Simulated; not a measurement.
**IrRu3: one candidate of a structure search**

The task: take a trial cell of IrRu3 to zero force and stress.

Computed with an electronic-structure code (DFT PBE, scalar-relativistic, plane waves, PAW, unless a step's input says otherwise).

### 1 The system as given

The structure is tetragonal, space group P-4m2 (No. 115). Conventional cell: a = 4.079 Å, b = 4.079 Å, c = 3.692 Å, α = 90.00°, β = 90.00°, γ = 90.00°. Ru (site symmetry 2mm) is surrounded by 2 Ir at 2.21 Å and 2 Ru at 2.27 Å. Ru (site symmetry -4m2) has 4 Ru at 2.27 Å as nearest neighbours. Ir (site symmetry -4m2) has 4 Ru at 2.21 Å as nearest neighbours.

Structure file:

```
CELL_PARAMETERS angstrom
4.07910 0.00000 0.00000
0.00000 4.07910 0.00000
0.00000 0.00000 3.69152
ATOMIC_POSITIONS crystal
Ru 0.00000 0.50000 0.23157
Ru 0.50000 0.00000 0.76843
Ru 0.00000 0.00000 0.50000
Ir 0.50000 0.50000 0.00000
```

A structure generator made this guess: random cell by space group and Wyckoff sites (P-4m2, No. 115). Lengths come from tabulated atomic sizes and are only a guess.

### 2 The guess as it stands, on a coarse mesh

Input file input.yaml:

```yaml
crystal:
  lattice:
    - [4.07909577, 0.0, 0.0]
    - [0.0, 4.07909577, 0.0]
    - [0.0, 0.0, 3.69152266]
  atoms:
    - { symbol: Ru, position: [0.0, 0.5, 0.2315712] }
    - { symbol: Ru, position: [0.5, 0.0, 0.7684288] }
    - { symbol: Ru, position: [0.0, 0.0, 0.5] }
    - { symbol: Ir, position: [0.5, 0.5, 0.0] }
basis:
  ecutwfc: 420
kpoints:
  mp_grid: { grid: [4, 4, 6] }
hamiltonian:
  xc: pbe
scf:
  occupations: { method: gaussian, width: 0.1 }
  lower_state_search: "off"
output:
  forces: true
  stress: true
  eigenvalues: true
```

The run is started by

```console
$ dft run input.yaml --threads 1 --pin off --max-ram 2560MiB --backend cpu --events-out ev --progress --plain --runs-dir out
```

What it wrote (excerpt; [...] marks lines left out):

```text
[...]
SCF converged after 7 iterations
Free energy (F): -29564.375272 eV
[...]
E sigma→0 (E₀):  -29564.364258 eV
Entropy (-TS):   -0.022028 eV (-5.507 meV/atom)
Fermi energy:    21.235718 eV
[...]
--- Forces (eV/Å), atoms counted from 1 ---
  atom   1  Ru     0.00000000    -0.00000000     2.04253584
  atom   2  Ru     0.00000000     0.00000000    -2.04253584
  atom   3  Ru    -0.00000000     0.00000000     0.00000000
  atom   4  Ir    -0.00000000     0.00000000     0.00000000
[...]
--- Stress (GPa, compression-positive) ---
       73.098196      -0.000000       0.000000
       -0.000000      73.098196       0.000000
        0.000000       0.000000      36.488846
  P = ⅓ Tr σ = 60.8951 GPa (608.951 kbar)
--- Band table (eV; the first three rows and the last of 24) ---
[...]
```

Run time: 1.9 s. Hardware: 1 thread of AMD EPYC 9R45 (Zen 5), shared host; peak memory 0.36 GiB.

The probe gives pressure 60.9 GPa, largest force 2.04 eV/Å, gap on this mesh none (metal). A guess like this is first relaxed loosely on the coarse mesh.

### 3 Coarse relaxation

input.yaml: that of step 2 with these lines changed.

```diff
@@ -23 +23,6 @@
   eigenvalues: true
+relax:
+  adjacent_minimum: "off"
+  f_tol: 0.04
+  max_steps: 70
+  cell: { stress_tol: 0.4 }
```

The run is started by

```console
$ dft run input.yaml --threads 1 --pin off --max-ram 2560MiB --backend cpu --events-out ev --progress --plain --runs-dir out
```

What it wrote:

```text
Warning: RAYON_NUM_THREADS=1 ignored (pool sized by the plan → 1); use --threads N
Engine: dft, x86_64-unknown-linux-gnu
Pseudopotentials: kind: paw
Pseudopotential: Ru, paw, valence charge 16, recommended cutoff 420 eV (normal), Ru.paw
Pseudopotential: Ir, paw, valence charge 17, recommended cutoff 420 eV (normal), Ir.paw
Functional definition: PBE
  parameter kappa = 0.804
  parameter beta = 0.06672455060314922
  exchange = pbe_x(kappa = kappa, mu = beta*pi^2/3)
  correlation = pbe_c(beta = beta)
Crystal: 4 atoms, lattice volume = 61.423 Å³
Basis set: ecut = 420 eV, 1213 PW (Γ), exchange–correlation on 60×60×50 points (8 copies of the dense FFT grid, shifted against one another)
Bands: 39, of which v1, the nominal top of the filled ones, is band 33 counted from 1 (32 counted from 0)
Symmetry: 8 space group operations
Space group: P-4m2 (ITA 115), of the structure as read, at distance tolerance 3.9e-5 Å
k-points: 24 of 96 (time reversal used)
Non-local potential: Ru, projectors of the file, l = 0: 3, l = 1: 2, l = 2: 2, l = 3: 1
Non-local potential: Ir, projectors of the file, l = 0: 3, l = 1: 2, l = 2: 2, l = 3: 1
PAW form: soft (Blöchl's): semilocal exchange-correlation on the pseudo side does not see the compensation charge
PAW one-centre angular grid: Ru, 590 points (default); XC on 64 Gauss nodes
PAW one-centre angular grid: Ir, 590 points (default); XC on 64 Gauss nodes
Initial density: superposition of atomic densities (neutral atoms: chi_scale 0, normalization atom), corrected by the library's trained network
Initial wavefunctions: pseudopotential atomic-orbital guess
Functional: x = pbe(κ = 0.804, μ = 0.2195149727645171), c = pbe(β = 0.06672455060314922)
SCF iter   1: F=—  HF=-29564.401050 eV  |F-HF|=—  |Δ(HF+E_count)|=         —  Δρ=1.63e-2  dr2=7.40e-2  ethr=1.77e-3  ⟨swp⟩=5.2  Hψ=3237  notcnv=0
preconditioner: auto → Kerker (q_TF=auto, 2.754 Å⁻¹)  [metal: Δε(μ)=0.057 eV  Ē_g=5.817 eV  σ=0.100 eV  W_gap=0.30  n_scr=18 (ndim 8)  ℏωp=27.2 eV  f_vac=0.000  D(μ)=4.69/eV (n_scr^D=48)]
SCF iter   2: F=—  HF=-29564.381062 eV  |F-HF|=—  |Δ(HF+E_count)|=   2.00e-2  Δρ=7.28e-3  dr2=1.87e-2  ethr=1.14e-4  ⟨swp⟩=1.0  Hψ=1128  notcnv=0
SCF iter   3: F=—  HF=-29564.375269 eV  |F-HF|=—  |Δ(HF+E_count)|=   5.79e-3  Δρ=1.24e-3  dr2=7.12e-4  ethr=2.88e-5  ⟨swp⟩=2.4  Hψ=1616  notcnv=0
SCF iter   4: F=—  HF=-29564.375270 eV  |F-HF|=—  |Δ(HF+E_count)|=   5.43e-7  Δρ=3.01e-4  dr2=5.18e-5  ethr=1.10e-6  ⟨swp⟩=2.2  Hψ=1475  notcnv=0
SCF iter   5: F=—  HF=-29564.375272 eV  |F-HF|=—  |Δ(HF+E_count)|=   2.38e-6  Δρ=8.71e-5  dr2=4.03e-6  ethr=7.97e-8  ⟨swp⟩=2.1  Hψ=1381  notcnv=0
SCF iter   6: F=—  HF=-29564.375272 eV  |F-HF|=—  |Δ(HF+E_count)|=   2.62e-7  Δρ=2.09e-5  dr2=4.56e-7  ethr=6.21e-9  ⟨swp⟩=2.2  Hψ=1427  notcnv=0
SCF iter   7: F=-29564.375272 eV  HF=-29564.375272 eV  |F-HF|=2.77e-8  |Δ(HF+E_count)|=   4.60e-8  Δρ=5.94e-6  dr2=4.34e-8  ethr=1.54e-10  ⟨swp⟩=7.0  Hψ=3359  notcnv=0
SCF 1 converged in 7 iterations: F = -29564.375272 eV  dr2 = 4.34e-8
relax step   1: F+E_penalty+E_count = -29564.37527168 eV  Δ(F+E_penalty+E_count) = +0.000e0 eV  max|allowed force component| = 2.043e0 eV/Å  Δτ_max = 0.0000 Å  P = +60.895 GPa  Ω = 61.423 Å³  (7 SCF iters, dr2 threshold 1.00e-7 eV, accepted)
Crystal: 4 atoms, lattice volume = 69.347 Å³
Basis set: ecut = 420 eV, 1349 PW (Γ), exchange–correlation on 60×60×50 points (8 copies of the dense FFT grid, shifted against one another)
Initial density: handed on by an earlier stage of this run
Initial wavefunctions: those handed on with the density
iter 1 solved again at ethr=2.53e-4 eV; its pass at ethr=3.10e-3 eV (dr2=1.64e-1 eV) is discarded
SCF iter   1: F=—  HF=-29566.403394 eV  |F-HF|=—  |Δ(HF+E_count)|=         —  Δρ=1.35e-2  dr2=1.64e-1  ethr=2.53e-4  ⟨swp⟩=1.1  Hψ=4638  notcnv=0
preconditioner: auto → Kerker (q_TF=auto, 2.699 Å⁻¹)  [metal: Δε(μ)=0.044 eV  Ē_g=4.960 eV  σ=0.100 eV  W_gap=0.24  n_scr=26 (ndim 8)  ℏωp=25.6 eV  f_vac=0.000  D(μ)=4.55/eV (n_scr^D=48)]
SCF iter   2: F=—  HF=-29566.394220 eV  |F-HF|=—  |Δ(HF+E_count)|=   9.17e-3  Δρ=7.14e-3  dr2=4.67e-2  ethr=2.53e-4  ⟨swp⟩=1.0  Hψ=936  notcnv=0
SCF iter   3: F=—  HF=-29566.390857 eV  |F-HF|=—  |Δ(HF+E_count)|=   3.36e-3  Δρ=1.03e-3  dr2=9.93e-4  ethr=7.19e-5  ⟨swp⟩=1.3  Hψ=967  notcnv=0
SCF iter   4: F=—  HF=-29566.390796 eV  |F-HF|=—  |Δ(HF+E_count)|=   6.12e-5  Δρ=2.07e-4  dr2=3.26e-5  ethr=1.53e-6  ⟨swp⟩=2.5  Hψ=1513  notcnv=0
SCF iter   5: F=—  HF=-29566.390885 eV  |F-HF|=—  |Δ(HF+E_count)|=   8.92e-5  Δρ=5.82e-5  dr2=4.12e-6  ethr=5.02e-8  ⟨swp⟩=2.5  Hψ=1327  notcnv=0
SCF iter   6: F=-29566.390884 eV  HF=-29566.390885 eV  |F-HF|=8.07e-8  |Δ(HF+E_count)|=   3.43e-7  Δρ=1.85e-5  dr2=2.75e-7  ethr=6.15e-10  ⟨swp⟩=3.1  Hψ=3599  notcnv=0
SCF 2 converged in 6 iterations: F = -29566.390884 eV  dr2 = 2.75e-7
relax step   2: F+E_penalty+E_count = -29566.39088449 eV  Δ(F+E_penalty+E_count) = -2.016e0 eV  max|allowed force component| = 4.496e-1 eV/Å  Δτ_max = 0.0555 Å  P = +15.437 GPa  Ω = 69.347 Å³  energy of the carried Pulay correction = -3.863e-3 eV  (6 SCF iters, dr2 threshold 4.00e-7 eV, accepted)
Crystal: 4 atoms, lattice volume = 71.826 Å³
Basis set: ecut = 420 eV, 1405 PW (Γ), exchange–correlation on 60×60×50 points (8 copies of the dense FFT grid, shifted against one another)
iter 1 solved again at ethr=1.78e-5 eV; its pass at ethr=3.10e-3 eV (dr2=1.16e-2 eV) is discarded
SCF iter   1: F=—  HF=-29566.617297 eV  |F-HF|=—  |Δ(HF+E_count)|=         —  Δρ=4.23e-3  dr2=1.11e-2  ethr=1.78e-5  ⟨swp⟩=2.0  Hψ=4693  notcnv=0
preconditioner: auto → Kerker (q_TF=auto, 2.683 Å⁻¹)  [metal: Δε(μ)=0.137 eV  Ē_g=4.676 eV  σ=0.100 eV  W_gap=0.49  n_scr=26 (ndim 8)  ℏωp=25.2 eV  f_vac=0.000  D(μ)=4.35/eV (n_scr^D=38)]
SCF iter   2: F=—  HF=-29566.616968 eV  |F-HF|=—  |Δ(HF+E_count)|=   3.29e-4  Δρ=2.39e-3  dr2=3.42e-3  ethr=1.71e-5  ⟨swp⟩=1.0  Hψ=936  notcnv=0
SCF iter   3: F=—  HF=-29566.616901 eV  |F-HF|=—  |Δ(HF+E_count)|=   6.67e-5  Δρ=3.77e-4  dr2=1.19e-4  ethr=5.26e-6  ⟨swp⟩=1.9  Hψ=1266  notcnv=0
SCF iter   4: F=—  HF=-29566.616942 eV  |F-HF|=—  |Δ(HF+E_count)|=   4.12e-5  Δρ=9.88e-5  dr2=5.29e-6  ethr=1.82e-7  ⟨swp⟩=2.0  Hψ=1341  notcnv=0
SCF iter   5: F=—  HF=-29566.616942 eV  |F-HF|=—  |Δ(HF+E_count)|=   1.83e-7  Δρ=2.54e-5  dr2=6.53e-7  ethr=8.14e-9  ⟨swp⟩=2.3  Hψ=1665  notcnv=0
SCF iter   6: F=-29566.616942 eV  HF=-29566.616942 eV  |F-HF|=8.77e-9  |Δ(HF+E_count)|=  9.46e-10  Δρ=7.76e-6  dr2=4.37e-8  ethr=6.15e-10  ⟨swp⟩=4.0  Hψ=2953  notcnv=0
SCF 3 converged in 6 iterations: F = -29566.616942 eV  dr2 = 4.37e-8
relax step   3: F+E_penalty+E_count = -29566.61694237 eV  Δ(F+E_penalty+E_count) = -2.261e-1 eV  max|allowed force component| = 2.902e-2 eV/Å  Δτ_max = 0.0172 Å  P = +3.779 GPa  Ω = 71.826 Å³  energy of the carried Pulay correction = -4.978e-3 eV  (6 SCF iters, dr2 threshold 4.00e-7 eV, accepted)
[... from here on, the SCF cycles and remarks between the steps are left out ...]
relax step   4: F+E_penalty+E_count = -29566.71345856 eV  Δ(F+E_penalty+E_count) = -9.652e-2 eV  max|allowed force component| = 2.321e-2 eV/Å  Δτ_max = 0.0088 Å  P = -1.529 GPa  Ω = 71.420 Å³  energy of the carried Pulay correction = -4.798e-3 eV  (6 SCF iters, dr2 threshold 4.00e-7 eV, accepted)
relax step   5: F+E_penalty+E_count = -29566.89354898 eV  Δ(F+E_penalty+E_count) = -1.801e-1 eV  max|allowed force component| = 1.097e-1 eV/Å  Δτ_max = 0.0105 Å  P = -2.449 GPa  Ω = 69.545 Å³  energy of the carried Pulay correction = -3.953e-3 eV  (6 SCF iters, dr2 threshold 4.00e-7 eV, accepted)
relax step   6: F+E_penalty+E_count = -29567.20505158 eV  Δ(F+E_penalty+E_count) = -3.115e-1 eV  max|allowed force component| = 1.665e-1 eV/Å  Δτ_max = 0.0173 Å  P = -2.719 GPa  Ω = 67.380 Å³  energy of the carried Pulay correction = -2.948e-3 eV  (6 SCF iters, dr2 threshold 4.00e-7 eV, accepted)
relax step   7: F+E_penalty+E_count = -29567.56690471 eV  Δ(F+E_penalty+E_count) = -3.619e-1 eV  max|allowed force component| = 1.324e-1 eV/Å  Δτ_max = 0.0007 Å  P = -2.368 GPa  Ω = 65.205 Å³  energy of the carried Pulay correction = -1.904e-3 eV  (6 SCF iters, dr2 threshold 4.00e-7 eV, accepted)
relax step   8: F+E_penalty+E_count = -29567.82916733 eV  Δ(F+E_penalty+E_count) = -2.623e-1 eV  max|allowed force component| = 2.031e-1 eV/Å  Δτ_max = 0.0035 Å  P = +1.137 GPa  Ω = 62.674 Å³  energy of the carried Pulay correction = -6.426e-4 eV  (6 SCF iters, dr2 threshold 4.00e-7 eV, accepted)
relax step   9: F+E_penalty+E_count = -29567.81623413 eV  Δ(F+E_penalty+E_count) = +1.293e-2 eV  max|allowed force component| = 1.430e-1 eV/Å  Δτ_max = 0.0985 Å  P = +0.532 GPa  Ω = 61.763 Å³  energy of the carried Pulay correction = -1.756e-4 eV  (6 SCF iters, dr2 threshold 4.00e-7 eV, rejected (line search))
relax step  10: F+E_penalty+E_count = -29567.87192940 eV  Δ(F+E_penalty+E_count) = -4.276e-2 eV  max|allowed force component| = 9.170e-3 eV/Å  Δτ_max = 0.0447 Å  P = -0.034 GPa  Ω = 62.375 Å³  energy of the carried Pulay correction = -4.901e-4 eV  (8 SCF iters, accepted)
relax step  11: F+E_penalty+E_count = -29567.95361479 eV  Δ(F+E_penalty+E_count) = -8.169e-2 eV  max|allowed force component| = 9.398e-3 eV/Å  Δτ_max = 0.0000 Å  P = +2.431 GPa  Ω = 62.375 Å³  stress off target by 3.45e0 GPa  SCF on the basis re-selected at this cell (its energy is not comparable with the rows above)  (6 SCF iters)
relax step  12: F+E_penalty+E_count = -29567.96101821 eV  Δ(F+E_penalty+E_count) = -7.403e-3 eV  max|allowed force component| = 3.326e-2 eV/Å  Δτ_max = 0.0033 Å  P = -0.113 GPa  Ω = 62.909 Å³  energy of the carried Pulay correction = -3.001e-4 eV  (6 SCF iters, dr2 threshold 4.00e-7 eV, accepted)
iter 1 solved again at ethr=8.11e-8 eV; its pass at ethr=3.10e-3 eV (dr2=5.27e-5 eV) is discarded
SCF iter   1: F=—  HF=-29567.961307 eV  |F-HF|=—  |Δ(HF+E_count)|=         —  Δρ=7.03e-5  dr2=1.71e-7  ethr=8.11e-8  ⟨swp⟩=3.0  Hψ=5675  notcnv=0
preconditioner: auto → Kerker (q_TF=auto, 2.743 Å⁻¹)  [metal: Δε(μ)=0.006 eV  Ē_g=4.714 eV  σ=0.100 eV  W_gap=0.03  n_scr=22 (ndim 8)  ℏωp=26.9 eV  f_vac=0.000  D(μ)=6.38/eV (n_scr^D=78)]
SCF iter   2: F=—  HF=-29567.961275 eV  |F-HF|=—  |Δ(HF+E_count)|=   3.19e-5  Δρ=3.58e-5  dr2=4.18e-8  ethr=2.63e-10  ⟨swp⟩=2.1  Hψ=1688  notcnv=0
iter 3 did not close the SCF: its close was put off for the readings that it lacked (scf_convergence_deferred on its scf_iter line)
SCF iter   3: F=-29567.961276 eV  HF=-29567.961276 eV  |F-HF|=4.74e-9  |Δ(HF+E_count)|=   1.71e-6  Δρ=2.41e-6  dr2=7.42e-10  ethr=6.44e-11  ⟨swp⟩=2.8  Hψ=1660  notcnv=0
iter 4 did not close the SCF: its close was put off for the readings that it lacked (scf_convergence_deferred on its scf_iter line)
SCF iter   4: F=-29567.961276 eV  HF=-29567.961276 eV  |F-HF|=3.27e-11  |Δ(HF+E_count)|=   4.95e-9  Δρ=4.00e-7  dr2=2.24e-11  ethr=1.14e-12  ⟨swp⟩=2.7  Hψ=1643  notcnv=0
iter 5 did not close the SCF: its close was put off for the readings that it lacked (scf_convergence_deferred on its scf_iter line)
SCF iter   5: F=-29567.961276 eV  HF=-29567.961276 eV  |F-HF|=1.09e-11  |Δ(HF+E_count)|=  2.18e-11  Δρ=9.96e-8  dr2=3.31e-12  ethr=1.00e-12  ⟨swp⟩=1.0  Hψ=936  notcnv=0
iter 6 did not close the SCF: its close was put off for the readings that it lacked (scf_convergence_deferred on its scf_iter line)
SCF iter   6: F=-29567.961276 eV  HF=-29567.961276 eV  |F-HF|=1.09e-11  |Δ(HF+E_count)|=  7.28e-12  Δρ=1.64e-8  dr2=2.13e-13  ethr=1.00e-12  ⟨swp⟩=1.0  Hψ=936  notcnv=0
SCF iter   7: F=-29567.961276 eV  HF=-29567.961276 eV  |F-HF|=7.28e-12  |Δ(HF+E_count)|=    0.00e0  Δρ=3.53e-9  dr2=6.66e-15  ethr=1.00e-12  ⟨swp⟩=1.2  Hψ=1983  notcnv=0
SCF 13 converged in 7 iterations: F = -29567.961276 eV  dr2 = 6.66e-15
relax step  13: F+E_penalty+E_count = -29567.96127648 eV  Δ(F+E_penalty+E_count) = -2.583e-4 eV  max|allowed force component| = 3.325e-2 eV/Å  Δτ_max = 0.0000 Å  P = -0.127 GPa  Ω = 62.909 Å³  stress off target by 3.09e-1 GPa  SCF on the basis re-selected at this cell (its energy is not comparable with the rows above)  (7 SCF iters)
basis re-selected at this cell: Δ(F+E_penalty+E_count) = -2.583e-4 eV, ΔP = -0.014 GPa vs the last step (what re-selecting the basis moved, of the pressure what is left beyond the Pulay correction that the steps carried, after the strain that the cell walked since its last selection, with what the two solves' SCF thresholds leave and, on support functions, any second-order correction that the steps lacked; it is no measure of the basis error at this ecutwfc). This SCF's stress stands 3.09e-1 GPa from its target on what of the cell is left free (relax.cell.stress_tol is 4.00e-1 GPa) and its largest allowed force component is 3.33e-2 eV/Å (relax.f_tol is 4.00e-2 eV/Å): within both
SCF converged after 7 iterations
Free energy (F): -29567.961276 eV
Harris-Foulkes:  -29567.961276 eV  (|F-HF|=7.28e-12)
Internal energy: -29567.929358 eV  (E = F + TS)
E sigma→0 (E₀):  -29567.945317 eV
Entropy (-TS):   -0.031918 eV (-7.980 meV/atom)
Fermi energy:    20.314673 eV
--- Per-component energies (eV) ---
  E_band       = -457.152788
  E_kinetic    = 2164.225992
  E_local      = -5638.520003  (includes V_loc(G=0)·N_el)
  E_nonlocal   = 1108.746321
  E_hartree    = 1910.886677
  E_xc         = -835.735955
  E_vxc        = -1012.426154  (∫ρ·V_xc dr)
  E_paw        = -19608.215311  (= ΣΔE_a)
  E_vpaw       = -900.951883  (= ΣTr[D̂ρ^β])
  E_aug_tail   = -0.000413  (compensation charges beyond the density's cutoff)
  E_ewald      = -8669.316666
  E_smearing   = -0.031918  (= −TS)
  E_closure    = 0.000000  (closes the sum)
  Σ components = -29567.961276   (vs F -29567.961276, Δ=0.00e0)
--- Forces (eV/Å), atoms counted from 1 ---
  atom   1  Ru     0.00000000    -0.00000000    -0.03325444
  atom   2  Ru    -0.00000000    -0.00000000     0.03325444
  atom   3  Ru    -0.00000000     0.00000000    -0.00000000
  atom   4  Ir    -0.00000000     0.00000000    -0.00000000
  max |Σ_I F_I| component: 3.47e-17 eV/Å
--- Stress (GPa, compression-positive) ---
       -0.035795       0.000000       0.000000
        0.000000      -0.035795       0.000000
        0.000000       0.000000      -0.308593
  P = ⅓ Tr σ = -0.1267 GPa (-1.267 kbar)
--- Band table (eV; the first three rows and the last of 24) ---
  k-point 0: bands = ["-71.8572", "-52.4189", "-52.3301", "-52.1925", "-28.8462", "-28.8462", "-28.4857", "-22.8984", "-22.8984", "-22.3836", "-22.3836", "-22.0472", "-22.0437", "-22.0070", "-21.8036", "-21.8036", "12.3997", "14.2804", "15.2002", "15.2009", "15.7970", "16.4222", "16.9178", "17.0714", "17.3904", "19.3499", "19.3499", "19.3559", "19.6013", "19.7486", "19.7486", "20.0361", "20.0361", "20.2213", "20.2213", "20.5672", "20.5672", "22.2835", "23.4081"]
  k-point 1: bands = ["-71.8534", "-52.4075", "-52.3212", "-52.1855", "-28.8374", "-28.8374", "-28.5649", "-22.8767", "-22.8767", "-22.3764", "-22.3764", "-22.1562", "-22.1388", "-22.0936", "-21.8071", "-21.8071", "13.0897", "14.5901", "15.3174", "15.8491", "16.2050", "16.9146", "17.4201", "17.7101", "17.7101", "17.8559", "18.0140", "18.1486", "18.1486", "18.7965", "19.7375", "19.7375", "20.0775", "20.0775", "20.0971", "22.1836", "23.1678", "23.2178", "23.2178"]
  k-point 2: bands = ["-71.8459", "-52.3845", "-52.3035", "-52.1716", "-28.8199", "-28.8199", "-28.7212", "-22.8321", "-22.8321", "-22.3620", "-22.3620", "-22.3604", "-22.3307", "-22.2693", "-21.8151", "-21.8151", "14.6621", "15.4451", "15.6173", "16.1265", "16.1265", "16.2316", "16.6418", "16.6418", "17.0438", "17.8918", "18.0876", "19.2068", "19.2068", "19.2707", "19.5762", "19.5762", "19.8293", "20.2870", "20.7298", "21.8758", "22.7373", "26.3686", "26.3686"]
  k-point 23: bands = ["-71.8421", "-52.2958", "-52.2958", "-52.2436", "-28.8060", "-28.7869", "-28.7869", "-22.6443", "-22.5654", "-22.5654", "-22.3992", "-22.3908", "-22.3344", "-22.1554", "-22.1554", "-22.0838", "15.1154", "15.1154", "15.2109", "15.4618", "15.5009", "16.0128", "16.0128", "16.2179", "18.2217", "18.3505", "18.5352", "18.5352", "20.7508", "20.8550", "20.8550", "20.8907", "21.6405", "21.7912", "21.7912", "21.8674", "25.0297", "25.4087", "25.5298"]
--- Relaxed structure (11 steps of the walk, 10 accepted, 2 SCFs on fresh bases) ---
  F+E_penalty+E_count = -29567.96127648 eV   max|allowed force component| = 3.325e-2 eV/Å   (the final SCF, on the basis selected at the relaxed cell)
  cell:  # Å, volume = 62.9095 Å³
    - [4.752472357645821, 1.1100387638245196e-32, 8.386244461071822e-17]
    - [7.118185794928535e-33, 4.752472357645821, -4.4675326929708806e-33]
    - [7.589429914352345e-17, -4.043052455812487e-33, 2.785330571714799]
  atoms:
    - { symbol: Ru, position: [-4.426838335815784e-19, 0.5, 0.24919509054879665] }
    - { symbol: Ru, position: [0.5, 6.30020208998848e-34, 0.7508049094512033] }
    - { symbol: Ru, position: [-9.244463733058732e-33, -1.0697064438505035e-33, 0.5] }
    - { symbol: Ir, position: [0.5, 0.5, -1.1748021316336847e-19] }
```

Wall time 29 s (1 thread of AMD EPYC 9R45 (Zen 5), shared host); peak memory 0.42 GiB.

Step by step:

| step | E - E(step 1) (eV/cell) | largest force component (eV/Å) | pressure (GPa) | volume (Å³) |
| --- | --- | --- | --- | --- |
| 1 | 0.0000 | 2.0425 | 60.90 | 61.42 |
| 2 | -2.0156 | 0.4496 | 15.44 | 69.35 |
| 3 | -2.2417 | 0.0290 | 3.78 | 71.83 |
| 4 | -2.3382 | 0.0232 | -1.53 | 71.42 |
| 5 | -2.5183 | 0.1097 | -2.45 | 69.54 |
| 6 | -2.8298 | 0.1665 | -2.72 | 67.38 |
| 7 | -3.1916 | 0.1324 | -2.37 | 65.21 |
| 8 | -3.4539 | 0.2031 | 1.14 | 62.67 |
| 9 | -3.4410 | 0.1430 | 0.53 | 61.76 |
| 10 | -3.4967 | 0.0092 | -0.03 | 62.38 |
| 11 | -3.5783 | 0.0094 | 2.43 | 62.38 |
| 12 | -3.5857 | 0.0333 | -0.11 | 62.91 |
| 13 | -3.5860 | 0.0333 | -0.13 | 62.91 |

Step 1 is the start. Steps 11, 13 each repeat the geometry before them on a plane-wave basis chosen anew, so the energy can jump there without any move. Step 9 was tried and not accepted.

|  | before | after | change |
| --- | --- | --- | --- |
| a (Å) | 4.079 | 4.752 | +16.5 % |
| b (Å) | 4.079 | 4.752 | +16.5 % |
| c (Å) | 3.692 | 2.785 | -24.5 % |
| volume (Å³/atom) | 15.36 | 15.73 | +2.4 % |
| shortest distance (Å) | 2.211 | 2.476 | +11.9 % |
| space group (0.01 Å) | P-4m2 | P-4m2 | same |

The run keeps the 8 symmetry operations of the start, so it could not have lowered the symmetry.

(Part 1 of 3 ends here.)
